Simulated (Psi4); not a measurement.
**doublet CH2BCl2F+ at 6 levels**

We compute a comparison of 6 runs (U-r2SCAN/6-31G*, UB3LYP/6-31G*, UBLYP/6-31G*, UM06-L/6-31G*, UPBE0/6-31G*, UTPSS/6-31G*) of doublet CH2BCl2F+. 

Program for the calculation: Psi4 1.11.

## 1. The molecule

CH2BCl2F+ has 7 atoms, charge +1, and is taken as a doublet. As SMILES of the parent species, `FB(Cl)CCl`. Geometry: relaxed at PBE0-D4/def2-TZVP. This is one conformer, not always the lowest. That shape belongs to the parent species and isn't relaxed for this state.

Bond lengths: F1–B2 1.315 Å, B2–Cl3 1.747 Å, B2–C4 1.569 Å, C4–Cl5 1.795 Å, C4–H6 1.089 Å, C4–H7 1.087 Å. Angles: F1–B2–Cl3 118.1°, F1–B2–C4 120.1°, Cl3–B2–C4 121.8°, B2–C4–Cl5 103.6°, B2–C4–H6 113.2°, B2–C4–H7 114.4°, Cl5–C4–H6 107.3°, Cl5–C4–H7 107.4°, H6–C4–H7 110.3°.

## 2. A single-point energy at U-r2SCAN/6-31G(d) (spherical functions) (run 1)

The input, input.inp:

```
memory 2200 MB

molecule molecule1 {
  1 2
  F
  B 1 r2
  Cl 2 r3 1 a3
  C 2 r4 1 a4 3 d4
  Cl 4 r5 2 a5 1 d5
  H 4 r6 2 a6 1 d6
  H 4 r7 6 a7 2 d7

  r2 = 1.315006
  r3 = 1.74747
  a3 = 118.10323
  r4 = 1.568774
  a4 = 120.10324
  d4 = -178.83371
  r5 = 1.794636
  a5 = 103.5702
  d5 = 86.72214
  r6 = 1.089441
  a6 = 113.18603
  d6 = -29.16073
  r7 = 1.087379
  a7 = 110.28616
  d7 = 129.6187
  symmetry c1
  no_reorient
  no_com
}

set reference uks
set puream true
set e_convergence 1e-09
set d_convergence 1e-08
set scf_type pk
set dft_radial_points 99
set dft_spherical_points 590
set maxiter 100

energy("r2scan/6-31G*")
```

Launch:

```console
$ psi4 -i input.inp -o input.out -n 1
```

input.out:

```text
[...]
  Running in c1 symmetry.
[...]
  Nuclear repulsion =  251.699492855747650
[...]
  Multiplicity = 2
[...]
  Nalpha       = 28
  Nbeta        = 27
[...]
    Number of basis functions: 82
[...]
   @UKS iter   1: -1083.75142777246606    3.04381e-01   6.87000e-03 DIIS/ADIIS
[...]
   @UKS iter  18: -1083.92731234467738   -2.27374e-12   6.19487e-09 DIIS
[...]
   @S^2 Observed:                7.525600841E-01
[...]
    Orbital Energies [Eh]
    ---------------------
    Alpha Occupied:
       1A   -101.489347     2A   -101.444171     3A    -24.743146
       4A    -10.354091     5A     -9.662099     6A     -9.620600
       7A     -7.408222     8A     -7.405084     9A     -7.394220
      10A     -7.364568    11A     -7.359860    12A     -7.356378
      13A     -6.983929    14A     -1.405396    15A     -1.107469
      16A     -1.052241    17A     -0.914616    18A     -0.744068
      19A     -0.700473    20A     -0.689383    21A     -0.670039
      22A     -0.647289    23A     -0.635574    24A     -0.594692
      25A     -0.556268    26A     -0.547608    27A     -0.541195
      28A     -0.537595
    Alpha Virtual:
[...]
  @UKS Final Energy: -1083.92731234467738
   => Energetics <=
    Nuclear Repulsion Energy =            251.6994928557476499
    One-Electron Energy =               -1983.1865243327545159
    Two-Electron Energy =                 724.3350217069433938
    DFT Exchange-Correlation Energy =     -76.7753025746139741
    Empirical Dispersion Energy =           0.0000000000000000
    VV10 Nonlocal Energy =                  0.0000000000000000
    Total Energy =                      -1083.9273123446773752
[...]
 Multipole Moments:
 ------------------------------------------------------------------------------------
     Multipole            Electronic (a.u.)      Nuclear  (a.u.)        Total (a.u.)
 ------------------------------------------------------------------------------------
 L = 1.  Multiply by 2.5417464519 to convert [e a0] to [Debye]
 Dipole X            :         -1.0348284            1.3836114            0.3487831
 Dipole Y            :         -2.5503719            3.5111906            0.9608187
 Dipole Z            :         -1.6581369            2.3358347            0.6776979
 Magnitude           :                                                    1.2264162
[...]
```

It took 2.2 min on 1 thread of Intel Xeon Platinum 8259CL at 2.50GHz (Skylake/Cascade Lake), shared host; peak memory 1.2 GiB.

## 3. A single-point energy at UB3LYP/6-31G(d) (spherical functions) (run 2)

The input, job.py:

```python
import psi4

psi4.set_memory(2200000000)
psi4.set_num_threads(1)
psi4.core.set_output_file('psi4.out', False)

geom = psi4.geometry("""
1 2
F      1.449400    -0.768200     1.018700
B      0.354900    -0.746900     0.290100
Cl    -0.248500    -2.263700    -0.333500
C     -0.356700     0.616100    -0.021200
Cl     0.484700     1.203800    -1.493400
H     -0.209600     1.364300     0.756900
H     -1.413000     0.526600    -0.263300
units angstrom
symmetry c1
""")

options = {'basis': '6-31G*', 'reference': 'uks', 'puream': True, 'e_convergence': 1e-09, 'd_convergence': 1e-08, 'scf_type': 'pk', 'dft_radial_points': 99, 'dft_spherical_points': 590, 'maxiter': 100}
psi4.set_options(options)

result, w = psi4.energy('b3lyp', molecule=geom, return_wfn=True)
psi4.oeprop(w, 'MAYER_INDICES', 'QUADRUPOLE', 'MULLIKEN_CHARGES', title='B3LYP')
print('E =', round(result, 9))
```

Launch:

```console
$ python job.py
```

psi4.out, shortened:

```text
[...]
  Running in c1 symmetry.
[...]
  Nuclear repulsion =  251.699498113820709
[...]
  Multiplicity = 2
[...]
  Nalpha       = 28
  Nbeta        = 27
[...]
    Number of basis functions: 82
[...]
   @UKS iter   1: -1083.94758251792996    2.36360e-01   6.46387e-03 DIIS/ADIIS
[...]
   @UKS iter  19: -1084.09390174519081   -7.50333e-12   5.05490e-09 DIIS
[...]
   @S^2 Observed:                7.532795272E-01
[...]
  @UKS Final Energy: -1084.09390174519081
   => Energetics <=
    Nuclear Repulsion Energy =            251.6994981138207095
    One-Electron Energy =               -1983.2928179133618869
    Two-Electron Energy =                 709.5256144964339455
    DFT Exchange-Correlation Energy =     -62.0261964420834886
    Empirical Dispersion Energy =           0.0000000000000000
    VV10 Nonlocal Energy =                  0.0000000000000000
    Total Energy =                      -1084.0939017451908057
[...]
 Multipole Moments:
 ------------------------------------------------------------------------------------
     Multipole            Electronic (a.u.)      Nuclear  (a.u.)        Total (a.u.)
 ------------------------------------------------------------------------------------
 L = 1.  Multiply by 2.5417464519 to convert [e a0] to [Debye]
 Dipole X            :          2.0893995           -2.8937503           -0.8043508
 Dipole Y            :         -2.3488682            3.3574661            1.0085978
 Dipole Z            :         -0.2762499            0.2293251           -0.0469248
 Magnitude           :                                                    1.2909112
 L = 2.  Multiply by 1.3450342976 to convert [e a0^2] to [Debye ang]
 Quadrupole XX       :       -110.3264726           83.4547321          -26.8717406
 Quadrupole XY       :        -43.0688502           42.6749539           -0.3938963
[...]
  Mulliken Charges: (a.u.)
   Center  Symbol    Alpha    Beta     Spin     Total
       1     F     4.57573  4.56137  0.01436 -0.13710
       2     B     2.28057  2.24383  0.03674  0.47560
       3    CL     8.54723  8.25731  0.28991  0.19546
       4     C     3.33750  3.22959  0.10791 -0.56709
       5    CL     8.56083  8.04044  0.52039  0.39874
       6     H     0.35149  0.32265  0.02883  0.32586
       7     H     0.34667  0.34481  0.00186  0.30852
   Total alpha = 28.00000, Total beta = 27.00000, Total charge =  1.00000
  Mayer Bond Indices:
[...]
```

On the terminal:

```text
E = -1084.093901745
```

Run time: 51 s. Hardware: 1 thread of Intel Xeon Platinum 8259CL at 2.50GHz (Skylake/Cascade Lake), shared host; peak memory 1 GiB.

Runs 3 to 5 aren't shown in full; the table further down has their settings and results.

## 4. Energy and gradient at UTPSS/6-31G(d) (spherical functions) (run 6)

The input, ch2bcl2f.xyz:

```xyz
7
CH2BCl2F
F      1.449400    -0.768200     1.018700
B      0.354900    -0.746900     0.290100
Cl    -0.248500    -2.263700    -0.333500
C     -0.356700     0.616100    -0.021200
Cl     0.484700     1.203800    -1.493400
H     -0.209600     1.364300     0.756900
H     -1.413000     0.526600    -0.263300
```

The input, run.py:

```python
import psi4

psi4.set_memory(2200000000)
psi4.set_num_threads(1)
psi4.core.set_output_file('output.dat', False)

with open('ch2bcl2f.xyz') as f:
    atoms = ''.join(f.readlines()[2:])
geom = psi4.geometry('1 2\n' + atoms + 'symmetry c1\nno_reorient\nno_com')

psi4.set_options({
    'basis': '6-31G*',
    'reference': 'uks',
    'puream': True,
    'e_convergence': 1e-09,
    'd_convergence': 1e-08,
    'scf_type': 'pk',
    'dft_radial_points': 99,
    'dft_spherical_points': 590,
    'maxiter': 100,
})

energy_value = psi4.gradient('TPSS', molecule=geom)
print('gradient / Eh bohr^-1')
print(energy_value.np.round(6))
```

Launch:

```console
$ python run.py
```

output.dat, shortened:

```text
[...]
  Running in c1 symmetry.
[...]
  Nuclear repulsion =  251.699498113820738
[...]
  Multiplicity = 2
[...]
  Nalpha       = 28
  Nbeta        = 27
[...]
    Number of basis functions: 82
[...]
   @UKS iter   1: -1083.93542217879735    3.30956e-01   7.26299e-03 DIIS/ADIIS
[...]
   @UKS iter  17: -1084.13489911755619   -4.54747e-13   7.80766e-09 DIIS
[...]
   @S^2 Observed:                7.518292077E-01
[...]
  @UKS Final Energy: -1084.13489911755619
   => Energetics <=
    Nuclear Repulsion Energy =            251.6994981138207379
    One-Electron Energy =               -1983.3511362418846602
    Two-Electron Energy =                 724.5106429945828950
    DFT Exchange-Correlation Energy =     -76.9939039840751320
    Empirical Dispersion Energy =           0.0000000000000000
    VV10 Nonlocal Energy =                  0.0000000000000000
    Total Energy =                      -1084.1348991175561878
[...]
 Multipole Moments:
 ------------------------------------------------------------------------------------
     Multipole            Electronic (a.u.)      Nuclear  (a.u.)        Total (a.u.)
 ------------------------------------------------------------------------------------
 L = 1.  Multiply by 2.5417464519 to convert [e a0] to [Debye]
 Dipole X            :        -28.7044549           28.4813852           -0.2230696
 Dipole Y            :         43.6391156          -43.6131782            0.0259373
 Dipole Z            :         37.2845484          -37.9307718           -0.6462233
 Magnitude           :                                                    0.6841326
[...]
  -Total Gradient:
     Atom            X                  Y                   Z
    ------   -----------------  -----------------  -----------------
       1        0.004272209437    -0.007887028735     0.001616531043
       2       -0.029998969143     0.038094372603    -0.016103291117
       3        0.006840657173    -0.003922703658     0.002017451749
       4        0.020927685891    -0.031137305646     0.025724763853
       5        0.001908184015     0.001041195978    -0.006025614964
       6       -0.008160700760     0.000640193174    -0.009529347335
       7        0.004243976164     0.003207524837     0.002311344110
[...]
```

The script printed:

```text
gradient / Eh bohr^-1
[[ 0.004272 -0.007887  0.001617]
 [-0.029999  0.038094 -0.016103]
 [ 0.006841 -0.003923  0.002017]
 [ 0.020928 -0.031137  0.025725]
 [ 0.001908  0.001041 -0.006026]
 [-0.008161  0.00064  -0.009529]
 [ 0.004244  0.003208  0.002311]]
```

Run time: 2.8 min. Hardware: 1 thread of Intel Xeon Platinum 8259CL at 2.50GHz (Skylake/Cascade Lake), shared host; peak memory 1.2 GiB.

## 5. The series

```tsv
run	level	task	energy (Eh)	HOMO energy (eV)	LUMO energy (eV)	⟨S²⟩	wall time
1	U-r2SCAN/6-31G* (spherical functions)	energy	-1083.927312	-14.28	-13.79	0.753	2.2 min
2	UB3LYP/6-31G* (spherical functions)	energy	-1084.093902	-14.82	-13.31	0.753	51 s
3	UBLYP/6-31G* (spherical functions)	gradient	-1084.027482	-13.75	-13.44	0.751	58 s
4	UM06-L/6-31G* (spherical functions)	gradient	-1084.037589	-14.26	-13.83	0.752	2.3 min
5	UPBE0/6-31G* (spherical functions)	gradient	-1083.583553	-15.02	-13.20	0.754	73 s
6	UTPSS/6-31G* (spherical functions)	gradient	-1084.134899	-14.06	-13.62	0.752	2.8 min
```

## 6. Outcome

| quantity | value |
| --- | --- |
| run 6: total energy | -1084.13490 Eh |
| run 6: HOMO energy (highest over α and β) | -14.06 eV |
| run 6: LUMO energy (lowest over α and β) | -13.62 eV |
| run 6: ⟨S²⟩ | 0.752 |
| run 6: largest force on an atom | 2.627 eV/Å |

Totals of different functionals can't be ranked against each other. All runs together took 10 min, the longest 2.8 min.
